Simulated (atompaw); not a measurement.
**Lutetium: generating and testing a PAW (atompaw) potential**

Task: generate the file, and judge it by its logarithmic derivatives, its ghosts and its cutoff.

Method: atompaw 4.2.0.5, PBEsol, scalar-relativistic.

## (1) Settings

The settings as typed:

| Property | Result |
| --- | --- |
| element | lutetium (Lu, Z = 71) |
| type | PAW |
| frozen core | [Kr] 4d10 5s2 |
| valence charge | 23 |
| reference configuration | 4f13 5p6 5d2 6s2 6p0 |
| partial waves | 6s (bound): rc 2.40 bohr; 6s channel at 4.05 Ry: rc 2.55 bohr; 5p (bound): rc 1.55 bohr; 6p (bound, empty): rc 1.95 bohr; 5d (bound): rc 2.55 bohr; 5d channel at 2.1 Ry: rc 2.55 bohr; 4f (bound): rc 0.90 bohr; 4f channel at 1.15 Ry: rc 0.90 bohr |
| local potential | bessel scheme, radius 1.80 bohr |
| core correction | smooth core density matched at 1.60 bohr |
| augmentation charge | besselshape compensation charge, radius 1.90 bohr; PAW radius 2.55 bohr; waves and projectors: custom polynom vanderbiltortho |

The outer shells as boxes (Hund's rule for the drawing; the calculation is spin-unpolarised):

```
[Kr] core
4d [↑↓][↑↓][↑↓][↑↓][↑↓]
5s [↑↓]
4f [↑↓][↑↓][↑↓][↑↓][↑↓][↑↓][↑ ]
5p [↑↓][↑↓][↑↓]
5d [↑ ][↑ ][  ][  ][  ]
6s [↑↓]
6p [  ][  ][  ]
```

## (2) Generating the potential

Lu.input reads:

```
Lu 71
GGA-PBESOL scalarrelativistic loggrid 2001 logderivrange -5 5 251
6 6 5 4 0 0
6 1 0
5 2 2
4 3 13
0 0 0
c
c
c
c
c
v
c
c
c
v
v
c
c
v
v
3
2.55 1.90 1.80 1.60
y
4.05
n
n
y
2.1
n
y
1.15
n
custom polynom vanderbiltortho besselshape
bessel
2.40
2.55
1.55
1.95
2.55
2.55
0.90
0.90
PWSCFOUT
UPFDX 0.0125d0 UPFXMIN -7.d0 UPFZMESH 71.d0
END
```

Run with:

```
atompaw < Lu.input > Lu.log
```

What the program wrote to the file Lu (summary file):

```text
 Completed calculations for Lu (AE)

 Exchange-correlation type: GGA, Perdew-Burke-Ernzerhof modified (PBEsol)

 Radial integration grid is logarithmic 
 r0 =   9.6007809E-05 h =   6.8165544E-03   n =      2001 rmax =   8.0000000E+01

 Scalar relativistic calculation

 AEatom converged in  85 iterations
   nz     =  71.00
   delta  =       9.234494533041E-16

 All Electron Orbital energies:         
  n  l      occupancy      energy
  1  0      2.0000000E+00 -4.6473094E+03
  2  0      2.0000000E+00 -7.9160376E+02
  3  0      2.0000000E+00 -1.7990667E+02
  4  0      2.0000000E+00 -3.6290658E+01
  5  0      2.0000000E+00 -4.7920885E+00
  6  0      2.0000000E+00 -3.6987422E-01
  2  1      6.0000000E+00 -6.9650601E+02
  3  1      6.0000000E+00 -1.5137590E+02
  4  1      6.0000000E+00 -2.6915470E+01
  5  1      6.0000000E+00 -2.5636348E+00
  6  1      0.0000000E+00 -1.0034286E-01
  3  2      1.0000000E+01 -1.1711886E+02
  4  2      1.0000000E+01 -1.4690872E+01
  5  2      2.0000000E+00 -2.0788645E-01
  4  3      1.3000000E+01 -1.2354260E+00

 Total energy
   Total                    :   -29116.96286611636242

 ---
 Completed calculations for Lu (SC)

 Exchange-correlation type: GGA, Perdew-Burke-Ernzerhof modified (PBEsol)

 Radial integration grid is logarithmic 
 r0 =   9.6007809E-05 h =   6.8165544E-03   n =      2001 rmax =   8.0000000E+01

 Scalar relativistic calculation

 SCatom converged in   4 iterations
   nz     =  71.00
   delta  =       3.955989196200E-16

 Valence Electron Orbital energies:         
  n  l      occupancy      energy
   6  0      2.0000000E+00 -3.6987422E-01
   5  1      6.0000000E+00 -2.5636348E+00
   6  1      0.0000000E+00 -1.0034286E-01
   5  2      2.0000000E+00 -2.0788645E-01
   4  3      1.3000000E+01 -1.2354260E+00

 Total energy
   Total                    :   -29116.96286616992802
   Valence                  :     -990.75050070740372

 PAW parameters: 
       lmax =            3
         rc =    2.5590352465093216     
        irc =         1496
   rc_shape =    1.9088590583713680     
    rc_vloc =    1.8075466024889932     
    rc_core =    1.6097558255761042     
   Vloc: truncated form - Vps(r)=A.sin(qr)/r for r<rc
   Projector type: polynomial pseudization + Vanderbilt ortho.
   Bessel compensation charge shape zeroed at   1.9089E+00

 Number of basis functions     8
 No.   n  nodes  l      Energy         Cp coeff         Occ
  1    6    5    0   -0.3698742E+00  0.1668756E+02  0.2000000E+01
  2  999    6    0    0.4050000E+01  0.2041241E-01  0.0000000E+00
  3    5    3    1   -0.2563635E+01  0.4306534E+01  0.6000000E+01
  4    6    4    1   -0.1003429E+00  0.1741981E+03  0.0000000E+00
  5    5    2    2   -0.2078864E+00 -0.1618629E+02  0.2000000E+01
  6  999    3    2    0.2100000E+01 -0.7257906E+01  0.0000000E+00
  7    4    0    3   -0.1235426E+01 -0.6056077E+00  0.1300000E+02
  8  999    1    3    0.1150000E+01 -0.1088684E+02  0.0000000E+00

 Eigenvalues of overlap operator (in the basis of projectors):
    1        9.54933526E-04
    2        9.23833368E-01
    3        2.48752924E+00
    4        2.51116958E+00
    5        2.36881585E+01
    6        3.55005788E+01
    7        1.82062391E+02
    8        9.69535705E+02

 Orbital leakage outside PAW augmentation regions
   orb  is_core?  %out_of_sphere
   1 0    T           0.00
   2 0    T           0.00
   3 0    T          -0.00
   4 0    T           0.00
   5 0    T           0.34
   6 0    F          77.14
   2 1    T          -0.00
   3 1    T           0.00
   4 1    T           0.00
   5 1    F           2.16
   6 1    F          94.32
   3 2    T           0.00
   4 2    T           0.00
   5 2    F          38.87
   4 3    F           0.22

 Summary of PAW energies
   Total valence energy     :   -990.75050196502457
   Smooth energy            :    280.65499772749280
   One center               :  -1271.40549969251742
   Smooth kinetic           :    231.61551307666019
   Vloc energy              :     50.77534451023098
   Smooth exch-corr         :    -28.23273408432668
   One-center xc            :   -562.19624987683369
```

It took 36 s on 1 thread of AMD EPYC 9R45, shared host.

All-electron and pseudo partial waves u(r) = r·R(r), from the program's wave files:

| r (bohr) | 6p AE | 6p PS |
| --- | --- | --- |
| 0.098 | -0.0269 | -0.0039 |
| 0.196 | -0.0540 | -0.0152 |
| 0.294 | 0.0620 | -0.0330 |
| 0.392 | 0.1136 | -0.0557 |
| 0.490 | 0.0805 | -0.0813 |
| 0.588 | 0.0069 | -0.1077 |
| 0.687 | -0.0712 | -0.1326 |
| 0.785 | -0.1335 | -0.1533 |
| 0.883 | -0.1745 | -0.1680 |
| 0.981 | -0.1943 | -0.1751 |
| 1.079 | -0.1957 | -0.1736 |
| 1.177 | -0.1824 | -0.1632 |
| 1.275 | -0.1580 | -0.1441 |
| 1.373 | -0.1259 | -0.1173 |
| 1.471 | -0.0886 | -0.0841 |
| 1.569 | -0.0482 | -0.0464 |
| 1.667 | -0.0065 | -0.0060 |
| 1.765 | 0.0354 | 0.0355 |
| 1.863 | 0.0767 | 0.0767 |
| 1.962 | 0.1170 | 0.1170 |
| 2.060 | 0.1551 | 0.1551 |
| 2.158 | 0.1911 | 0.1911 |
| 2.256 | 0.2250 | 0.2250 |
| 2.354 | 0.2565 | 0.2565 |
| 2.452 | 0.2858 | 0.2858 |
| 2.550 | 0.3127 | 0.3127 |

## (3) Scattering by logarithmic derivatives

Taken from the files of the generation run. The phase is arctan(r·u′/u) with u = r·R, unwrapped, with energies in Ry. A pole is an energy at which the radial function vanishes at the test radius. The pseudo phase is shifted by a multiple of π to meet the all-electron one at the reference energy. Levels narrower than the energy grid can be missing from the poles. The last column is the largest difference on the grid between −1 and +1 Ry.

```tsv
channel	radius (bohr)	reference (Ry)	poles AE	poles PS	window around the reference with phases within 0.05 rad (Ry)	largest difference near zero (rad)
s	2.56	-0.37	-4.74, 3.10	3.09	above -4.4	0.005
p	2.56	-0.10	-2.38, 4.86	-2.38, 4.86	the whole range	0.000
d	2.56	-0.21	0.73	0.73	the whole range	0.001
f	2.56	-1.24	-1.21, 4.27	-1.21, 4.29	the whole range	0.000
```

Phases (rad) along the scan:

| E (Ry) | s AE | s PS | f AE | f PS |
| --- | --- | --- | --- | --- |
| -5.00 | 1.251 | -1.762 | 1.409 | 1.409 |
| -4.52 | -1.711 | -1.774 | 1.402 | 1.402 |
| -4.04 | -1.764 | -1.788 | 1.394 | 1.394 |
| -3.56 | -1.791 | -1.806 | 1.385 | 1.385 |
| -3.08 | -1.819 | -1.829 | 1.374 | 1.374 |
| -2.60 | -1.852 | -1.859 | 1.360 | 1.360 |
| -2.12 | -1.897 | -1.902 | 1.343 | 1.343 |
| -1.64 | -1.963 | -1.967 | 1.314 | 1.314 |
| -1.16 | -2.074 | -2.076 | -1.748 | -1.748 |
| -0.68 | -2.295 | -2.296 | -1.849 | -1.849 |
| -0.20 | -2.832 | -2.833 | -1.899 | -1.898 |
| 0.28 | -3.738 | -3.743 | -1.966 | -1.966 |
| 0.76 | -4.245 | -4.249 | -2.081 | -2.081 |
| 1.24 | -4.456 | -4.459 | -2.318 | -2.318 |
| 1.72 | -4.565 | -4.567 | -2.933 | -2.933 |
| 2.20 | -4.632 | -4.634 | -3.888 | -3.886 |
| 2.68 | -4.680 | -4.681 | -4.340 | -4.339 |
| 3.16 | -4.717 | -4.718 | -4.527 | -4.525 |
| 3.64 | -4.749 | -4.749 | -4.628 | -4.626 |
| 4.12 | -4.779 | -4.779 | -4.695 | -4.692 |
| 4.60 | -4.810 | -4.810 | -4.748 | -4.745 |

## (4) Cutoff and ghost test in a Bessel basis

This step uses the generator's waves and projectors in a separate script. Basis: spherical Bessel functions vanishing at 20 bohr, q² up to the cutoff; potential fixed at the reference.

All-electron valence levels (Ry): 6s -0.3699, 5p -2.5636, 6p -0.1003, 5d -0.2079, 4f -1.2354. The lowest levels of each channel (Ry) by cutoff; the last column sums, over occupied levels, occupation times the distance from the level at 400 Ry. A positive value at high cutoff is not a bound level.

| cutoff (Ry) | s #1 | s #2 | p #1 | p #2 | d #1 | f #1 | Σ f·Δε (mRy) |
| --- | --- | --- | --- | --- | --- | --- | --- |
| 8 | -42.5367 | -0.3682 | -1.8409 | -0.0691 | -0.1612 | 0.1038 | 21840.9 |
| 15 | -143.9757 | -0.3697 | -2.5199 | -0.0996 | -0.2073 | 0.1038 | 17672.0 |
| 25 | -145.2634 | -0.3699 | -2.5630 | -0.1002 | -0.2078 | 0.1038 | 17411.4 |
| 40 | -146.5850 | -0.3699 | -2.5635 | -0.1003 | -0.2079 | 0.1038 | 17408.6 |
| 55 | -147.3100 | -0.3699 | -2.5636 | -0.1003 | -0.2079 | 0.1038 | 17407.6 |
| 90 | -147.6959 | -0.3699 | -2.5636 | -0.1003 | -0.2079 | -0.5807 | 8508.9 |
| 120 | -147.8161 | -0.3699 | -2.5636 | -0.1003 | -0.2079 | -1.1672 | 884.5 |
| 180 | -147.8588 | -0.3699 | -2.5636 | -0.1003 | -0.2079 | -1.2221 | 171.2 |
| 260 | -147.8613 | -0.3699 | -2.5636 | -0.1003 | -0.2079 | -1.2343 | 12.6 |
| 400 | -147.8635 | -0.3699 | -2.5636 | -0.1003 | -0.2079 | -1.2352 | 0.0 |

The sum stays within 10 mRy only somewhere over 300 Ry and within 1 mRy only somewhere over 300 Ry. The sum leaves out empty levels, which can need more. Ghost test: ghost state, bound below the all-electron valence or empty levels of the same l: s at -2011.8 eV.

## (5) What came out

| quantity | value |
| --- | --- |
| cutoffs for 10 and 1 mRy, occupied levels | over 300 Ry and over 300 Ry |
| bound ghosts | s at -2011.79 eV |
| largest phase difference near zero energy, channels read | 0.005 rad |
| lowest eigenvalue of the overlap (Bessel basis) | 0.006 (s) |
| share of valence orbitals outside the PAW sphere | 6s 77 %, 5p 2 %, 6p 94 %, 5d 39 %, 4f 0 % |
| UPF file | written |

It has a bound ghost (s), a state that the atom doesn't have, and that rules the file out. The overlap operator is nearly singular (0.006). The potential is very hard: the looser tolerance needs over 300 Ry. The slowest occupied level is 4f: taken alone it needs 260 Ry to come within 1 mRy, against 25 Ry for 5p. Near zero energy the phases of the channels with partial waves agree within 0.005 rad. All of this concerns the isolated atom, not yet a solid.
